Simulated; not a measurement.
# TiAl2C2: what a guessed cell relaxes into, part 2 of 3

Where does this trial cell of TiAl2C2 go when cell and atoms are let free?

DFT PBE, scalar-relativistic, plane waves, PAW. Earlier steps stand in the parts before.

## (3) Coarse relaxation

input.yaml, as its differences from that of step 2:

```diff
@@ -24 +24,6 @@
   eigenvalues: true
+relax:
+  adjacent_minimum: "off"
+  f_tol: 0.04
+  max_steps: 70
+  cell: { stress_tol: 0.4 }
```

Run with:

```console
$ dft run input.yaml --threads 1 --pin off --max-ram 2560MiB --backend cpu --events-out ev --progress --plain --runs-dir out
```

Log:

```text
Warning: RAYON_NUM_THREADS=1 ignored (pool sized by the plan → 1); use --threads N
Engine: dft, aarch64-unknown-linux-gnu
Pseudopotentials: kind: paw
Pseudopotential: Ti, paw, valence charge 12, recommended cutoff 420 eV (normal), Ti.paw
Pseudopotential: Al, paw, valence charge 3, recommended cutoff 420 eV (normal), Al.paw
Pseudopotential: C, paw, valence charge 4, recommended cutoff 420 eV (normal), C.paw
Functional definition: PBE
  parameter kappa = 0.804
  parameter beta = 0.06672455060314922
  exchange = pbe_x(kappa = kappa, mu = beta*pi^2/3)
  correlation = pbe_c(beta = beta)
Crystal: 5 atoms, lattice volume = 71.049 Å³
Basis set: ecut = 420 eV, 1379 PW (Γ), exchange–correlation on 80×80×80 points (8 copies of the dense FFT grid, shifted against one another)
Bands: 18, of which v1, the nominal top of the filled ones, is band 13 counted from 1 (12 counted from 0)
Symmetry: 16 space group operations
Space group: I4/mmm (ITA 139), of the structure as read, at distance tolerance 4.1e-5 Å
k-points: 30 of 216
Non-local potential: Ti, projectors of the file, l = 0: 3, l = 1: 2, l = 2: 3, l = 3: 1
Non-local potential: Al, projectors of the file, l = 0: 2, l = 1: 2, l = 2: 1
Non-local potential: C, projectors of the file, l = 0: 2, l = 1: 2, l = 2: 1
PAW form: soft (Blöchl's): semilocal exchange-correlation on the pseudo side does not see the compensation charge
PAW one-centre angular grid: Ti, 590 points (default); XC on 64 Gauss nodes
PAW one-centre angular grid: Al, 110 points (default); XC on 64 Gauss nodes
PAW one-centre angular grid: C, 110 points (default); XC on 64 Gauss nodes
Initial density: superposition of atomic densities (neutral atoms: chi_scale 0, normalization atom), corrected by the library's trained network
Initial wavefunctions: pseudopotential atomic-orbital guess
Functional: x = pbe(κ = 0.804, μ = 0.2195149727645171), c = pbe(β = 0.06672455060314922)
SCF iter   1: F=—  HF=-4071.178893 eV  |F-HF|=—  |Δ(HF+E_count)|=         —  Δρ=6.83e-3  dr2=3.30e-2  ethr=1.77e-3  ⟨swp⟩=5.3  Hψ=2708  notcnv=0
preconditioner: auto → Kerker (q_TF=auto, 2.307 Å⁻¹)  [metal: Δε(μ)=0.012 eV  Ē_g=5.670 eV  σ=0.100 eV  W_gap=0.07  n_scr=14 (ndim 8)  ℏωp=18.7 eV  f_vac=0.000  D(μ)=4.51/eV (n_scr^D=36)]
SCF iter   2: F=—  HF=-4071.176075 eV  |F-HF|=—  |Δ(HF+E_count)|=   2.82e-3  Δρ=3.78e-3  dr2=9.77e-3  ethr=1.27e-4  ⟨swp⟩=1.0  Hψ=780  notcnv=0
SCF iter   3: F=—  HF=-4071.174973 eV  |F-HF|=—  |Δ(HF+E_count)|=   1.10e-3  Δρ=4.25e-4  dr2=1.85e-4  ethr=3.76e-5  ⟨swp⟩=2.4  Hψ=680  notcnv=0
SCF iter   4: F=—  HF=-4071.174953 eV  |F-HF|=—  |Δ(HF+E_count)|=   1.95e-5  Δρ=1.12e-4  dr2=1.04e-5  ethr=7.12e-7  ⟨swp⟩=2.3  Hψ=836  notcnv=0
SCF iter   5: F=—  HF=-4071.174961 eV  |F-HF|=—  |Δ(HF+E_count)|=   7.53e-6  Δρ=3.20e-5  dr2=8.23e-7  ethr=4.02e-8  ⟨swp⟩=2.6  Hψ=883  notcnv=0
SCF iter   6: F=-4071.174961 eV  HF=-4071.174961 eV  |F-HF|=1.54e-8  |Δ(HF+E_count)|=   4.08e-8  Δρ=9.05e-6  dr2=4.81e-8  ethr=3.85e-10  ⟨swp⟩=5.9  Hψ=2251  notcnv=0
SCF 1 converged in 6 iterations: F = -4071.174961 eV  dr2 = 4.81e-8
relax step   1: F+E_penalty+E_count = -4071.17496086 eV  Δ(F+E_penalty+E_count) = +0.000e0 eV  max|allowed force component| = 3.742e0 eV/Å  Δτ_max = 0.0000 Å  P = -16.279 GPa  Ω = 71.049 Å³  (6 SCF iters, dr2 threshold 1.00e-7 eV, accepted)
Crystal: 5 atoms, lattice volume = 64.603 Å³
Basis set: ecut = 420 eV, 1283 PW (Γ), exchange–correlation on 80×80×80 points (8 copies of the dense FFT grid, shifted against one another)
Initial density: handed on by an earlier stage of this run
Initial wavefunctions: those handed on with the density
SCF iter   1: F=—  HF=-4072.641483 eV  |F-HF|=—  |Δ(HF+E_count)|=         —  Δρ=3.87e-2  dr2=2.20e0  ethr=3.10e-3  ⟨swp⟩=5.5  Hψ=2636  notcnv=0
preconditioner: auto → Kerker (q_TF=auto, 2.344 Å⁻¹)  [metal: Δε(μ)=0.003 eV  Ē_g=6.221 eV  σ=0.100 eV  W_gap=0.02  n_scr=14 (ndim 8)  ℏωp=19.6 eV  f_vac=0.000  D(μ)=4.30/eV (n_scr^D=36)]
SCF iter   2: F=—  HF=-4072.475613 eV  |F-HF|=—  |Δ(HF+E_count)|=   1.66e-1  Δρ=1.97e-2  dr2=6.00e-1  ethr=3.10e-3  ⟨swp⟩=1.1  Hψ=783  notcnv=0
SCF iter   3: F=—  HF=-4072.414477 eV  |F-HF|=—  |Δ(HF+E_count)|=   6.11e-2  Δρ=1.81e-3  dr2=5.22e-3  ethr=2.31e-3  ⟨swp⟩=2.1  Hψ=660  notcnv=0  defer=1
SCF iter   4: F=—  HF=-4072.414198 eV  |F-HF|=—  |Δ(HF+E_count)|=   2.79e-4  Δρ=7.23e-4  dr2=2.58e-4  ethr=2.01e-5  ⟨swp⟩=1.8  Hψ=756  notcnv=0  defer=10
SCF iter   5: F=—  HF=-4072.414187 eV  |F-HF|=—  |Δ(HF+E_count)|=   1.12e-5  Δρ=1.67e-4  dr2=3.32e-5  ethr=9.93e-7  ⟨swp⟩=2.9  Hψ=862  notcnv=0  defer=11
SCF iter   6: F=—  HF=-4072.414182 eV  |F-HF|=—  |Δ(HF+E_count)|=   5.34e-6  Δρ=4.37e-5  dr2=1.18e-6  ethr=1.28e-7  ⟨swp⟩=2.4  Hψ=763  notcnv=0  defer=11
SCF iter   7: F=-4072.414182 eV  HF=-4072.414182 eV  |F-HF|=8.27e-8  |Δ(HF+E_count)|=   5.14e-8  Δρ=1.17e-5  dr2=1.36e-7  ethr=1.92e-9  ⟨swp⟩=6.1  Hψ=2295  notcnv=0
SCF 2 converged in 7 iterations: F = -4072.414182 eV  dr2 = 1.36e-7
relax step   2: F+E_penalty+E_count = -4072.41418162 eV  Δ(F+E_penalty+E_count) = -1.239e0 eV  max|allowed force component| = 2.454e0 eV/Å  Δτ_max = 0.1117 Å  P = -9.950 GPa  Ω = 64.603 Å³  energy of the carried Pulay correction = +6.251e-3 eV  (7 SCF iters, dr2 threshold 5.00e-7 eV, accepted)
Crystal: 5 atoms, lattice volume = 60.842 Å³
Basis set: ecut = 420 eV, 1187 PW (Γ), exchange–correlation on 80×80×80 points (8 copies of the dense FFT grid, shifted against one another)
SCF iter   1: F=—  HF=-4073.376627 eV  |F-HF|=—  |Δ(HF+E_count)|=         —  Δρ=4.22e-2  dr2=2.38e0  ethr=3.10e-3  ⟨swp⟩=5.5  Hψ=2600  notcnv=0
preconditioner: auto → Kerker (q_TF=auto, 2.368 Å⁻¹)  [metal: Δε(μ)=0.054 eV  Ē_g=6.517 eV  σ=0.100 eV  W_gap=0.29  n_scr=14 (ndim 8)  ℏωp=20.2 eV  f_vac=0.000  D(μ)=4.90/eV (n_scr^D=68)]
SCF iter   2: F=—  HF=-4073.184541 eV  |F-HF|=—  |Δ(HF+E_count)|=   1.92e-1  Δρ=2.02e-2  dr2=5.99e-1  ethr=3.10e-3  ⟨swp⟩=1.0  Hψ=781  notcnv=0
SCF iter   3: F=—  HF=-4073.124168 eV  |F-HF|=—  |Δ(HF+E_count)|=   6.04e-2  Δρ=2.20e-3  dr2=3.09e-3  ethr=2.30e-3  ⟨swp⟩=2.0  Hψ=625  notcnv=0
SCF iter   4: F=—  HF=-4073.123980 eV  |F-HF|=—  |Δ(HF+E_count)|=   1.88e-4  Δρ=7.51e-4  dr2=3.63e-4  ethr=1.19e-5  ⟨swp⟩=2.4  Hψ=916  notcnv=0  defer=7
SCF iter   5: F=—  HF=-4073.123925 eV  |F-HF|=—  |Δ(HF+E_count)|=   5.49e-5  Δρ=1.60e-4  dr2=1.86e-5  ethr=1.40e-6  ⟨swp⟩=2.6  Hψ=859  notcnv=0  defer=8
SCF iter   6: F=—  HF=-4073.123923 eV  |F-HF|=—  |Δ(HF+E_count)|=   1.32e-6  Δρ=5.37e-5  dr2=1.39e-6  ethr=7.15e-8  ⟨swp⟩=3.0  Hψ=967  notcnv=0  defer=8
SCF iter   7: F=-4073.123923 eV  HF=-4073.123923 eV  |F-HF|=4.72e-8  |Δ(HF+E_count)|=   7.23e-8  Δρ=1.23e-5  dr2=9.51e-8  ethr=1.92e-9  ⟨swp⟩=6.2  Hψ=2576  notcnv=0
SCF 3 converged in 7 iterations: F = -4073.123923 eV  dr2 = 9.51e-8
relax step   3: F+E_penalty+E_count = -4073.12392332 eV  Δ(F+E_penalty+E_count) = -7.097e-1 eV  max|allowed force component| = 1.234e0 eV/Å  Δτ_max = 0.1182 Å  P = -3.944 GPa  Ω = 60.842 Å³  energy of the carried Pulay correction = +1.018e-2 eV  (7 SCF iters, dr2 threshold 5.00e-7 eV, accepted)
Crystal: 5 atoms, lattice volume = 59.033 Å³
Basis set: ecut = 420 eV, 1169 PW (Γ), exchange–correlation on 80×80×80 points (8 copies of the dense FFT grid, shifted against one another)
SCF iter   1: F=—  HF=-4073.670598 eV  |F-HF|=—  |Δ(HF+E_count)|=         —  Δρ=3.66e-2  dr2=1.62e0  ethr=3.10e-3  ⟨swp⟩=5.5  Hψ=2618  notcnv=0
preconditioner: auto → Kerker (q_TF=auto, 2.380 Å⁻¹)  [metal: Δε(μ)=0.017 eV  Ē_g=6.642 eV  σ=0.100 eV  W_gap=0.10  n_scr=14 (ndim 8)  ℏωp=20.5 eV  f_vac=0.000  D(μ)=6.02/eV (n_scr^D=76)]
SCF iter   2: F=—  HF=-4073.547476 eV  |F-HF|=—  |Δ(HF+E_count)|=   1.23e-1  Δρ=1.73e-2  dr2=4.02e-1  ethr=3.10e-3  ⟨swp⟩=1.0  Hψ=780  notcnv=0  defer=1
SCF iter   3: F=—  HF=-4073.504920 eV  |F-HF|=—  |Δ(HF+E_count)|=   4.26e-2  Δρ=3.00e-3  dr2=1.06e-2  ethr=1.55e-3  ⟨swp⟩=2.0  Hψ=624  notcnv=0  defer=2
SCF iter   4: F=—  HF=-4073.503712 eV  |F-HF|=—  |Δ(HF+E_count)|=   1.21e-3  Δρ=8.41e-4  dr2=2.27e-4  ethr=4.07e-5  ⟨swp⟩=1.5  Hψ=609  notcnv=0  defer=3
SCF iter   5: F=—  HF=-4073.503737 eV  |F-HF|=—  |Δ(HF+E_count)|=   2.44e-5  Δρ=2.49e-4  dr2=5.27e-5  ethr=8.71e-7  ⟨swp⟩=2.3  Hψ=884  notcnv=0  defer=7
SCF iter   6: F=—  HF=-4073.503735 eV  |F-HF|=—  |Δ(HF+E_count)|=   1.04e-6  Δρ=4.71e-5  dr2=1.63e-6  ethr=2.03e-7  ⟨swp⟩=1.3  Hψ=557  notcnv=0  defer=7
SCF iter   7: F=-4073.503735 eV  HF=-4073.503735 eV  |F-HF|=3.86e-7  |Δ(HF+E_count)|=   1.66e-7  Δρ=2.33e-5  dr2=4.74e-7  ethr=1.92e-9  ⟨swp⟩=5.8  Hψ=2578  notcnv=0
SCF 4 converged in 7 iterations: F = -4073.503735 eV  dr2 = 4.74e-7
relax step   4: F+E_penalty+E_count = -4073.50373491 eV  Δ(F+E_penalty+E_count) = -3.798e-1 eV  max|allowed force component| = 5.890e-1 eV/Å  Δτ_max = 0.0963 Å  P = -0.916 GPa  Ω = 59.033 Å³  energy of the carried Pulay correction = +1.215e-2 eV  (7 SCF iters, dr2 threshold 5.00e-7 eV, accepted)
Crystal: 5 atoms, lattice volume = 57.978 Å³
Basis set: ecut = 420 eV, 1113 PW (Γ), exchange–correlation on 80×80×80 points (8 copies of the dense FFT grid, shifted against one another)
iter 1 solved again at ethr=2.65e-3 eV; its pass at ethr=3.10e-3 eV (dr2=6.89e-1 eV) is discarded
SCF iter   1: F=—  HF=-4073.659929 eV  |F-HF|=—  |Δ(HF+E_count)|=         —  Δρ=2.64e-2  dr2=6.88e-1  ethr=2.65e-3  ⟨swp⟩=1.0  Hψ=3442  notcnv=0
preconditioner: auto → Kerker (q_TF=auto, 2.387 Å⁻¹)  [metal: Δε(μ)=0.015 eV  Ē_g=6.675 eV  σ=0.100 eV  W_gap=0.08  n_scr=14 (ndim 8)  ℏωp=20.7 eV  f_vac=0.000  D(μ)=3.65/eV (n_scr^D=36)]
SCF iter   2: F=—  HF=-4073.578587 eV  |F-HF|=—  |Δ(HF+E_count)|=   8.13e-2  Δρ=1.39e-2  dr2=2.14e-1  ethr=2.64e-3  ⟨swp⟩=1.0  Hψ=540  notcnv=0
SCF iter   3: F=—  HF=-4073.543335 eV  |F-HF|=—  |Δ(HF+E_count)|=   3.53e-2  Δρ=2.57e-3  dr2=3.84e-3  ethr=8.23e-4  ⟨swp⟩=2.2  Hψ=744  notcnv=0
SCF iter   4: F=—  HF=-4073.542902 eV  |F-HF|=—  |Δ(HF+E_count)|=   4.33e-4  Δρ=6.12e-4  dr2=4.19e-4  ethr=1.48e-5  ⟨swp⟩=1.7  Hψ=877  notcnv=0
SCF iter   5: F=—  HF=-4073.542816 eV  |F-HF|=—  |Δ(HF+E_count)|=   8.56e-5  Δρ=1.82e-4  dr2=1.72e-5  ethr=1.61e-6  ⟨swp⟩=2.6  Hψ=826  notcnv=0
SCF iter   6: F=—  HF=-4073.542814 eV  |F-HF|=—  |Δ(HF+E_count)|=   1.95e-6  Δρ=5.85e-5  dr2=1.90e-6  ethr=6.60e-8  ⟨swp⟩=2.0  Hψ=876  notcnv=0
SCF iter   7: F=-4073.542814 eV  HF=-4073.542814 eV  |F-HF|=1.05e-9  |Δ(HF+E_count)|=   3.47e-7  Δρ=9.68e-6  dr2=4.73e-8  ethr=1.92e-9  ⟨swp⟩=5.6  Hψ=2570  notcnv=0
SCF 5 converged in 7 iterations: F = -4073.542814 eV  dr2 = 4.73e-8
relax step   5: F+E_penalty+E_count = -4073.54281415 eV  Δ(F+E_penalty+E_count) = -3.908e-2 eV  max|allowed force component| = 3.843e-1 eV/Å  Δτ_max = 0.0994 Å  P = +1.371 GPa  Ω = 57.978 Å³  energy of the carried Pulay correction = +1.333e-2 eV  (7 SCF iters, dr2 threshold 5.00e-7 eV, accepted)
Crystal: 5 atoms, lattice volume = 58.526 Å³
Basis set: ecut = 420 eV, 1145 PW (Γ), exchange–correlation on 80×80×80 points (8 copies of the dense FFT grid, shifted against one another)
iter 1 solved again at ethr=5.03e-4 eV; its pass at ethr=3.10e-3 eV (dr2=1.31e-1 eV) is discarded
SCF iter   1: F=—  HF=-4073.613562 eV  |F-HF|=—  |Δ(HF+E_count)|=         —  Δρ=1.18e-2  dr2=1.31e-1  ethr=5.03e-4  ⟨swp⟩=1.0  Hψ=3346  notcnv=0
preconditioner: auto → Kerker (q_TF=auto, 2.383 Å⁻¹)  [metal: Δε(μ)=0.052 eV  Ē_g=6.446 eV  σ=0.100 eV  W_gap=0.29  n_scr=14 (ndim 8)  ℏωp=20.6 eV  f_vac=0.000  D(μ)=5.67/eV (n_scr^D=68)]
SCF iter   2: F=—  HF=-4073.598424 eV  |F-HF|=—  |Δ(HF+E_count)|=   1.51e-2  Δρ=5.32e-3  dr2=3.33e-2  ethr=5.03e-4  ⟨swp⟩=1.0  Hψ=540  notcnv=0
SCF iter   3: F=—  HF=-4073.593487 eV  |F-HF|=—  |Δ(HF+E_count)|=   4.94e-3  Δρ=9.54e-4  dr2=9.39e-4  ethr=1.28e-4  ⟨swp⟩=1.1  Hψ=544  notcnv=0
SCF iter   4: F=—  HF=-4073.593279 eV  |F-HF|=—  |Δ(HF+E_count)|=   2.09e-4  Δρ=3.65e-4  dr2=7.90e-5  ethr=3.61e-6  ⟨swp⟩=2.4  Hψ=763  notcnv=0
SCF iter   5: F=—  HF=-4073.593262 eV  |F-HF|=—  |Δ(HF+E_count)|=   1.70e-5  Δρ=5.76e-5  dr2=2.32e-6  ethr=3.04e-7  ⟨swp⟩=2.4  Hψ=794  notcnv=0
SCF iter   6: F=-4073.593262 eV  HF=-4073.593262 eV  |F-HF|=9.45e-8  |Δ(HF+E_count)|=   1.41e-8  Δρ=1.96e-5  dr2=2.42e-7  ethr=1.92e-9  ⟨swp⟩=6.0  Hψ=2528  notcnv=0
SCF 6 converged in 6 iterations: F = -4073.593262 eV  dr2 = 2.42e-7
relax step   6: F+E_penalty+E_count = -4073.59326156 eV  Δ(F+E_penalty+E_count) = -5.045e-2 eV  max|allowed force component| = 1.712e-2 eV/Å  Δτ_max = 0.0333 Å  P = +0.095 GPa  Ω = 58.526 Å³  energy of the carried Pulay correction = +1.272e-2 eV  (6 SCF iters, dr2 threshold 5.00e-7 eV, accepted)
Crystal: 5 atoms, lattice volume = 58.541 Å³
iter 1 solved again at ethr=2.87e-6 eV; its pass at ethr=3.10e-3 eV (dr2=7.46e-4 eV) is discarded
SCF iter   1: F=—  HF=-4073.593892 eV  |F-HF|=—  |Δ(HF+E_count)|=         —  Δρ=9.63e-4  dr2=7.68e-4  ethr=2.87e-6  ⟨swp⟩=2.0  Hψ=3136  notcnv=0
preconditioner: auto → Kerker (q_TF=auto, 2.383 Å⁻¹)  [metal: Δε(μ)=0.061 eV  Ē_g=6.481 eV  σ=0.100 eV  W_gap=0.33  n_scr=14 (ndim 8)  ℏωp=20.6 eV  f_vac=0.000  D(μ)=5.31/eV (n_scr^D=68)]
SCF iter   2: F=—  HF=-4073.593788 eV  |F-HF|=—  |Δ(HF+E_count)|=   1.03e-4  Δρ=4.32e-4  dr2=1.93e-4  ethr=2.87e-6  ⟨swp⟩=1.0  Hψ=540  notcnv=0
SCF iter   3: F=—  HF=-4073.593750 eV  |F-HF|=—  |Δ(HF+E_count)|=   3.86e-5  Δρ=8.81e-5  dr2=8.51e-6  ethr=7.43e-7  ⟨swp⟩=1.2  Hψ=545  notcnv=0
iter 4 did not close the SCF: its close was put off for the readings that it lacked (scf_convergence_deferred on its scf_iter line)
SCF iter   4: F=-4073.593747 eV  HF=-4073.593747 eV  |F-HF|=1.68e-7  |Δ(HF+E_count)|=   2.41e-6  Δρ=2.80e-5  dr2=4.32e-7  ethr=3.27e-8  ⟨swp⟩=2.2  Hψ=779  notcnv=0
iter 5 did not close the SCF: its close was put off for the readings that it lacked (scf_convergence_deferred on its scf_iter line)
SCF iter   5: F=-4073.593747 eV  HF=-4073.593747 eV  |F-HF|=2.92e-9  |Δ(HF+E_count)|=   6.49e-8  Δρ=5.21e-6  dr2=1.56e-8  ethr=1.66e-9  ⟨swp⟩=2.7  Hψ=900  notcnv=0
SCF iter   6: F=-4073.593747 eV  HF=-4073.593747 eV  |F-HF|=4.16e-10  |Δ(HF+E_count)|=  8.71e-10  Δρ=1.01e-6  dr2=9.21e-10  ethr=6.00e-11  ⟨swp⟩=1.8  Hψ=1514  notcnv=0
SCF 7 converged in 6 iterations: F = -4073.593747 eV  dr2 = 9.21e-10
relax step   7: F+E_penalty+E_count = -4073.59374725 eV  Δ(F+E_penalty+E_count) = -4.857e-4 eV  max|allowed force component| = 7.077e-3 eV/Å  Δτ_max = 0.0031 Å  P = +0.015 GPa  Ω = 58.541 Å³  energy of the carried Pulay correction = +1.270e-2 eV  (6 SCF iters, dr2 threshold 5.00e-7 eV, accepted)
Basis set: ecut = 420 eV, 1145 PW (Γ), exchange–correlation on 64×64×64 points (8 copies of the dense FFT grid, shifted against one another)
Initial wavefunctions: pseudopotential atomic-orbital guess (no wavefunctions were taken with the density)
iter 1 solved again at ethr=2.07e-7 eV; its pass at ethr=3.10e-3 eV (dr2=5.39e-5 eV) is discarded
SCF iter   1: F=—  HF=-4073.589342 eV  |F-HF|=—  |Δ(HF+E_count)|=         —  Δρ=2.88e-4  dr2=9.52e-6  ethr=2.07e-7  ⟨swp⟩=2.3  Hψ=3998  notcnv=0
preconditioner: auto → Kerker (q_TF=auto, 2.383 Å⁻¹)  [metal: Δε(μ)=0.069 eV  Ē_g=6.477 eV  σ=0.100 eV  W_gap=0.37  n_scr=14 (ndim 8)  ℏωp=20.6 eV  f_vac=0.000  D(μ)=5.34/eV (n_scr^D=68)]
SCF iter   2: F=—  HF=-4073.589313 eV  |F-HF|=—  |Δ(HF+E_count)|=   2.97e-5  Δρ=1.50e-4  dr2=1.97e-6  ethr=3.66e-8  ⟨swp⟩=1.2  Hψ=585  notcnv=0
SCF iter   3: F=—  HF=-4073.589321 eV  |F-HF|=—  |Δ(HF+E_count)|=   8.85e-6  Δρ=1.41e-5  dr2=4.31e-8  ethr=7.57e-9  ⟨swp⟩=2.0  Hψ=801  notcnv=0
iter 4 did not close the SCF: its close was put off for the readings that it lacked (scf_convergence_deferred on its scf_iter line)
SCF iter   4: F=-4073.589322 eV  HF=-4073.589322 eV  |F-HF|=4.75e-10  |Δ(HF+E_count)|=   5.05e-8  Δρ=2.22e-6  dr2=1.29e-9  ethr=1.66e-10  ⟨swp⟩=2.4  Hψ=858  notcnv=0
iter 5 did not close the SCF: its close was put off for the readings that it lacked (scf_convergence_deferred on its scf_iter line)
SCF iter   5: F=-4073.589322 eV  HF=-4073.589322 eV  |F-HF|=4.18e-11  |Δ(HF+E_count)|=  2.82e-11  Δρ=3.93e-7  dr2=9.02e-11  ethr=4.96e-12  ⟨swp⟩=2.4  Hψ=926  notcnv=0
SCF iter   6: F=-4073.589322 eV  HF=-4073.589322 eV  |F-HF|=3.64e-12  |Δ(HF+E_count)|=  6.37e-12  Δρ=9.41e-8  dr2=6.30e-12  ethr=1.00e-12  ⟨swp⟩=1.0  Hψ=1201  notcnv=0
SCF 8 converged in 6 iterations: F = -4073.589322 eV  dr2 = 6.30e-12
relax step   8: F+E_penalty+E_count = -4073.58932151 eV  Δ(F+E_penalty+E_count) = +4.426e-3 eV  max|allowed force component| = 7.713e-3 eV/Å  Δτ_max = 0.0000 Å  P = -0.079 GPa  Ω = 58.541 Å³  stress off target by 1.19e-1 GPa  SCF on the basis re-selected at this cell (its energy is not comparable with the rows above)  (6 SCF iters)
basis re-selected at this cell: Δ(F+E_penalty+E_count) = +4.426e-3 eV, ΔP = -0.094 GPa vs the last step (what re-selecting the basis moved, of the pressure what is left beyond the Pulay correction that the steps carried, after the strain that the cell walked since its last selection, with what the two solves' SCF thresholds leave and, on support functions, any second-order correction that the steps lacked; it is no measure of the basis error at this ecutwfc). The dense FFT grid was sized anew with the basis: this SCF ran on 32×32×32 points, the steps before it on 40×40×40, so part of this shift can come from that change (see relax.cell in the input reference). This SCF's stress stands 1.19e-1 GPa from its target on what of the cell is left free (relax.cell.stress_tol is 4.00e-1 GPa) and its largest allowed force component is 7.71e-3 eV/Å (relax.f_tol is 4.00e-2 eV/Å): within both
SCF converged after 6 iterations
Free energy (F): -4073.589322 eV
Harris-Foulkes:  -4073.589322 eV  (|F-HF|=3.64e-12)
Internal energy: -4073.562633 eV  (E = F + TS)
E sigma→0 (E₀):  -4073.575977 eV
Entropy (-TS):   -0.026689 eV (-5.338 meV/atom)
Fermi energy:    10.923217 eV
--- Per-component energies (eV) ---
  E_band       = -128.531861
  E_kinetic    = 496.444205
  E_local      = -1183.629110  (includes V_loc(G=0)·N_el)
  E_nonlocal   = 84.680156
  E_hartree    = 482.589203
  E_xc         = -274.325827
  E_vxc        = -300.626637  (∫ρ·V_xc dr)
  E_paw        = -2180.293184  (= ΣΔE_a)
  E_vpaw       = -190.578976  (= ΣTr[D̂ρ^β])
  E_aug_tail   = 0.000156  (compensation charges beyond the density's cutoff)
  E_ewald      = -1499.028232
  E_smearing   = -0.026689  (= −TS)
  E_closure    = 0.000000  (closes the sum)
  Σ components = -4073.589322   (vs F -4073.589322, Δ=0.00e0)
--- Forces (eV/Å), atoms counted from 1 ---
  atom   1  Ti    -0.00000000     0.00000000     0.00000000
  atom   2  Al     0.00000000     0.00000000     0.00771320
  atom   3  Al    -0.00000000    -0.00000000    -0.00771320
  atom   4  C     -0.00000000     0.00000000     0.00000000
  atom   5  C      0.00000000    -0.00000000    -0.00000000
  max |Σ_I F_I| component: 3.47e-18 eV/Å
--- Stress (GPa, compression-positive) ---
       -0.059019       0.000000       0.000000
        0.000000      -0.059019      -0.000000
        0.000000      -0.000000      -0.119439
  P = ⅓ Tr σ = -0.0792 GPa (-0.792 kbar)
--- Band table (eV; the first three rows and the last of 30) ---
  k-point 0: bands = ["-46.7363", "-23.0009", "-23.0009", "-22.9959", "-3.1651", "2.4858", "5.3008", "5.3008", "7.1799", "7.2835", "8.0435", "10.7209", "10.7209", "11.1554", "11.7836", "12.5713", "12.6944", "12.6944"]
  k-point 1: bands = ["-46.7359", "-23.0055", "-23.0047", "-22.9957", "-2.7072", "1.4451", "4.7710", "7.0296", "7.3871", "7.4454", "7.6913", "8.1653", "11.0205", "11.0925", "12.1045", "12.1950", "12.6541", "12.6810"]
  k-point 2: bands = ["-46.7351", "-23.0142", "-23.0125", "-22.9954", "-1.4245", "0.3447", "4.0105", "4.5398", "7.1707", "7.8472", "7.8494", "9.9315", "11.0106", "11.2266", "12.2487", "12.5483", "12.6052", "12.7328"]
  k-point 29: bands = ["-46.7361", "-23.0038", "-23.0020", "-23.0020", "-2.4441", "2.0763", "3.0783", "5.4335", "5.4335", "8.8904", "10.1218", "10.1218", "10.8290", "11.3704", "11.4039", "12.0458", "12.0458", "13.6307"]
--- Relaxed structure (7 steps of the walk, 7 accepted, 1 SCFs on fresh bases) ---
  F+E_penalty+E_count = -4073.58932151 eV   max|allowed force component| = 7.713e-3 eV/Å   (the final SCF, on the basis selected at the relaxed cell)
  cell:  # Å, volume = 58.5407 Å³
    - [-1.9506656494648502, 1.9506656494648502, 3.846205933952774]
    - [1.9506656494648502, -1.9506656494648502, 3.846205933952774]
    - [1.9506656494648502, 1.9506656494648502, -3.846205933952774]
  atoms:
    - { symbol: Ti, position: [-2.978844336989617e-19, -2.978844336989578e-19, 4.179546535969197e-33] }
    - { symbol: Al, position: [0.3325616303750383, 0.3325616303750383, -4.6646789773478777e-33] }
    - { symbol: Al, position: [0.6674383696249617, 0.6674383696249617, -5.030376897030859e-33] }
    - { symbol: C, position: [0.75, 0.24999999999999997, 0.4999999999999999] }
    - { symbol: C, position: [0.24999999999999997, 0.75, 0.4999999999999999] }
```

It took 25 s on 1 thread of Arm Neoverse V1, shared host; peak memory 0.39 GiB.

Relaxation path:

| step | E - E(step 1) (eV/cell) | largest force component (eV/Å) | pressure (GPa) | volume (Å³) |
| --- | --- | --- | --- | --- |
| 1 | 0.0000 | 3.7424 | -16.28 | 71.05 |
| 2 | -1.2392 | 2.4540 | -9.95 | 64.60 |
| 3 | -1.9490 | 1.2337 | -3.94 | 60.84 |
| 4 | -2.3288 | 0.5890 | -0.92 | 59.03 |
| 5 | -2.3679 | 0.3843 | 1.37 | 57.98 |
| 6 | -2.4183 | 0.0171 | 0.10 | 58.53 |
| 7 | -2.4188 | 0.0071 | 0.02 | 58.54 |
| 8 | -2.4144 | 0.0077 | -0.08 | 58.54 |

Step 1 is the start. Step 8 repeats the geometry before it on a plane-wave basis chosen anew for that cell, so its energy need not be comparable with the rows above.

Lengths and angles in the start's conventional setting:

|  | before | after | change |
| --- | --- | --- | --- |
| a (Å) | 3.905 | 3.901 | -0.1 % |
| b (Å) | 3.905 | 3.901 | -0.1 % |
| c (Å) | 9.318 | 7.692 | -17.4 % |
| volume (Å³/atom) | 14.21 | 11.71 | -17.6 % |
| shortest distance (Å) | 2.274 | 2.051 | -9.8 % |
| space group (0.01 Å) | I4/mmm | I4/mmm | same |

Forces and stress were held to the start's 16 operations: a distortion of lower symmetry was not tested.

(Part 2 of 3 ends here.)
